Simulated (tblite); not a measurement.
# IPEA1-xTB run of CH4N2OSi (SMILES OC1=N[SiH2]N1)

Aim: the vertical ionisation energy of CH4N2OSi at IPEA1-xTB, from 2 runs. 

The calculation is run with tblite 0.8.0.

35 further runs of the same task are left out: 35 set aside as unsound or not needed.

## 1. The system as given

CH4N2OSi has 9 atoms, charge 0, and is taken as a singlet. As SMILES, `OC1=N[SiH2]N1`. Geometry: relaxed at GFN2-xTB. This is one conformer, not always the lowest.

Bond lengths: O1–C2 1.322 Å, C2–N3 1.312 Å, N3–Si4 1.741 Å, C2–N5 1.337 Å, Si4–N5 1.810 Å, O1–H6 0.967 Å, Si4–H7 1.449 Å, Si4–H8 1.449 Å, N5–H9 1.004 Å. Some angles: O1–C2–N3 125.8°, O1–C2–N5 124.0°, N3–C2–N5 110.2°, C2–N3–Si4 89.0°, N3–Si4–N5 75.4°, C2–N5–Si4 85.3°, C2–O1–H6 107.9°, N3–Si4–H7 118.8°, N3–Si4–H8 118.8°, N5–Si4–H7 108.2°.

## 2. Energy and gradient at IPEA1-xTB

molecule.xyz reads:

```xyz
9

O     -0.480620     2.039620     0.010440
C     -0.173050     0.759180    -0.100240
N      0.039940     0.115410    -1.223440
Si     0.329760    -1.333060    -0.301930
N     -0.036220    -0.068920     0.940620
H     -0.520400     2.413820    -0.880300
H      1.696220    -1.775150    -0.107700
H     -0.708400    -2.342350    -0.241610
H     -0.147240     0.191450     1.904170
```

run.py reads:

```python
# IPEA1-xTB energy and gradient
import json
import numpy as np
from tblite.interface import Calculator
from tblite.interface import symbols_to_numbers

symbols = list(map(str, np.loadtxt("molecule.xyz", skiprows=2, usecols=0, dtype=str, ndmin=1)))
numbers = np.array(symbols_to_numbers(symbols))
positions = np.loadtxt("molecule.xyz", skiprows=2, usecols=(1, 2, 3), ndmin=2) / 0.529177210903

tb = Calculator("IPEA1-xTB", numbers, positions, charge=0, uhf=0)
tb.set("accuracy", 0.1)
tb.add("spin-polarization", 1.0)
res = tb.singlepoint()

print(f"total energy: {res.get('energy') * 2625.4996:.8f} kJ/mol")
eps = np.atleast_2d(res.get("orbital-energies")) * 27.211386
occ = np.atleast_2d(res.get("orbital-occupations"))
filled = occ.sum(axis=0) if eps.shape[0] == 1 else occ[0]
homo = np.nonzero(filled > 0.5)[0].max()
print(f"HOMO {eps[0, homo]:.4f} eV")
if homo + 1 < eps.shape[1]:
    print(f"LUMO {eps[0, homo + 1]:.4f} eV, gap {eps[0, homo + 1] - eps[0, homo]:.4f} eV")
mu = res.get("dipole") * 2.541746
print(f"Dipole moment: {np.linalg.norm(mu):.4f} D, components " + " ".join(f"{c:.4f}" for c in mu))
q = res.get("charges")
g = res.get("gradient")
print("atom     charge      dE/dx        dE/dy        dE/dz   (Eh/bohr)")
for i, s in enumerate(symbols):
    print(f"{s:<2}{i + 1:<3} {q[i]:9.4f} {g[i, 0]:12.7f} {g[i, 1]:12.7f} {g[i, 2]:12.7f}")
print(f"gradient norm {np.linalg.norm(g):.6f} Eh/bohr")
out = {k: np.asarray(res.get(k)).tolist() for k in ("energy", "gradient", "charges", "dipole", "orbital-energies", "orbital-occupations")}
out.update(symbols=symbols, positions=(positions * 0.529177210903).tolist())
json.dump(out, open("results.json", "w"))
```

Command:

```bash
$ python run.py
```

What it wrote:

```text
------------------------------------------------------------
  cycle        total energy    energy error   density error
------------------------------------------------------------
      1     -18.18339583472  -1.8384198E+01   4.6049429E-01
      2     -18.39672726317  -2.1333143E-01   2.9970595E-01
      3     -18.73356867457  -3.3684141E-01   2.1110112E-01
      4     -18.98472170205  -2.5115303E-01   2.7424261E-02
      5     -18.98863592196  -3.9142199E-03   1.0747023E-02
      6     -18.98918543227  -5.4951031E-04   4.0797127E-03
      7     -18.98924771035  -6.2278077E-05   1.6298559E-03
      8     -18.98927712202  -2.9411672E-05   7.5629448E-04
      9     -18.98927908065  -1.9586345E-06   1.9929777E-04
     10     -18.98927914143  -6.0781087E-08   7.8730839E-05
     11     -18.98927920397  -6.2531605E-08   3.1315141E-05
     12     -18.98927921675  -1.2781108E-08   2.2964958E-06
     13     -18.98927921680  -5.3308469E-11   2.8248528E-07
------------------------------------------------------------

 total:                                   0.011 sec
total energy: -49856.34498800 kJ/mol
HOMO -11.0852 eV
LUMO -6.5918 eV, gap 4.4934 eV
Dipole moment: 2.1402 D, components -0.1458 0.1296 2.1313
atom     charge      dE/dx        dE/dy        dE/dz   (Eh/bohr)
O 1     -0.2630   -0.0101615    0.0417463    0.0056137
C 2      0.2500    0.0128593   -0.0533560   -0.0041700
N 3     -0.3560   -0.0051471    0.0151403    0.0294117
Si4      0.2845    0.0016141   -0.0046992   -0.0106444
N 5     -0.2578   -0.0040246    0.0227081   -0.0254144
H 6      0.2297    0.0006232   -0.0023317   -0.0017829
H 7     -0.0393    0.0156231   -0.0024902    0.0062659
H 8     -0.0393   -0.0133995   -0.0093709    0.0046160
H 9      0.1912    0.0020130   -0.0073467   -0.0038956
gradient norm 0.089465 Eh/bohr
```

Run time: 0.17 s. Hardware: 1 thread of Intel Xeon at 2.70GHz, shared host.

## 3. The doublet cation

input.xyz reads:

```xyz
9

O     -0.480620     2.039620     0.010440
C     -0.173050     0.759180    -0.100240
N      0.039940     0.115410    -1.223440
Si     0.329760    -1.333060    -0.301930
N     -0.036220    -0.068920     0.940620
H     -0.520400     2.413820    -0.880300
H      1.696220    -1.775150    -0.107700
H     -0.708400    -2.342350    -0.241610
H     -0.147240     0.191450     1.904170
```

script.py reads:

```python
import json
import numpy as np
from ase.io import read
from tblite.ase import TBLite
from ase.units import kJ, mol as mol_
from ase.units import Debye

mol = read("input.xyz")
start = mol.get_positions()

mol.calc = TBLite(
    method="IPEA1-xTB",
    charge=1,
    multiplicity=2,
    accuracy=0.1,
    spin_polarization=1.0,
)
print(f"Energy: {mol.get_potential_energy() / (kJ / mol_):.6f} kJ/mol")
print(f"Dipole: {np.linalg.norm(mol.get_dipole_moment()) / Debye:.4f} D")
print("Charges:", np.round(mol.get_charges(), 4))
print("Forces (eV/angstrom):")
for a, F in zip(mol, mol.get_forces()):
    print(f"{a.symbol:<2} {F[0]:11.6f} {F[1]:11.6f} {F[2]:11.6f}")
json.dump(dict(energy=mol.get_potential_energy(), forces=mol.get_forces().tolist(), dipole=mol.get_dipole_moment().tolist(), charges=mol.get_charges().tolist(),
               symbols=mol.get_chemical_symbols(), start=start.tolist(), final=mol.positions.tolist()), open("results.json", "w"))
```

Command:

```bash
$ python script.py
```

What it wrote:

```text
------------------------------------------------------------
  cycle        total energy    energy error   density error
------------------------------------------------------------
      1     -17.51010026906  -1.7710903E+01   4.8368023E-01
      2     -17.68755355203  -1.7745328E-01   3.6457984E-01
      3     -18.12625512215  -4.3870157E-01   2.4137055E-01
      4     -18.37858411021  -2.5232899E-01   1.3632317E-01
      5     -18.44219737093  -6.3613261E-02   1.0229714E-01
      6     -18.44802930923  -5.8319383E-03   9.2008564E-02
      7     -18.46782292264  -1.9793613E-02   4.6632436E-02
      8     -18.47406835008  -6.2454274E-03   1.9828662E-02
      9     -18.47373496006   3.3339002E-04   2.1734086E-02
     10     -18.47515561315  -1.4206531E-03   9.3980466E-03
     11     -18.47540527598  -2.4966284E-04   4.9880191E-03
     12     -18.47544905451  -4.3778525E-05   2.9342777E-03
     13     -18.47548240710  -3.3352588E-05   4.0524365E-04
     14     -18.47547988920   2.5178944E-06   8.5304499E-04
     15     -18.47548266163  -2.7724251E-06   6.7427529E-05
     16     -18.47548266597  -4.3416932E-09   5.8222469E-05
     17     -18.47548267539  -9.4199066E-09   2.3829816E-05
     18     -18.47548267711  -1.7227073E-09   9.0329132E-06
     19     -18.47548267743  -3.2182612E-10   2.1953759E-06
     20     -18.47548267745  -1.5610624E-11   6.6766884E-07
------------------------------------------------------------

 total:                                   0.015 sec
Energy: -48507.373095 kJ/mol
Dipole: 0.1550 D
Charges: [-0.184   0.2939 -0.1223  0.5069 -0.1802  0.3113  0.0503  0.0508  0.2732]
Forces (eV/angstrom):
O     0.735731   -3.076960   -0.179577
C    -1.163420    4.607825    1.045561
N     0.239369   -0.796493   -0.670431
Si    0.218642   -1.157019    1.035395
N     0.316521   -1.206986   -0.733879
H    -0.073701    0.323828   -0.018040
H    -0.520143    0.229688   -0.382487
H     0.395323    0.448538   -0.329114
H    -0.148321    0.627579    0.232571
```

It took 0.93 s on 1 thread of Intel Xeon at 2.70GHz, shared host; peak memory 0.091 GiB.

## 4. Results

At IPEA1-xTB:

```
                                          quantity         value
                    singlet CH4N2OSi: total energy  -18.98928 Eh
                   singlet CH4N2OSi: dipole moment        2.14 D
                     singlet CH4N2OSi: HOMO energy     -11.09 eV
                     singlet CH4N2OSi: LUMO energy      -6.59 eV
                   singlet CH4N2OSi: HOMO–LUMO gap       4.49 eV
        singlet CH4N2OSi: largest force on an atom    2.830 eV/Å
                      doublet cation: total energy  -18.47548 Eh
          doublet cation: largest force on an atom    4.866 eV/Å
vertical ionisation energy (to the doublet cation)     13.981 eV
```

What this shows: Removing an electron at fixed nuclei costs 13.98 eV (1349 kJ/mol). The largest force (singlet CH4N2OSi) is 2.83 eV/Å: the shape isn't a stationary point for this species at this level. xTB total energies overstate such differences by several eV unless an empirical shift is taken off; none is applied here. Mulliken charges (singlet CH4N2OSi) run from -0.36 on N3 to +0.28 on Si4.
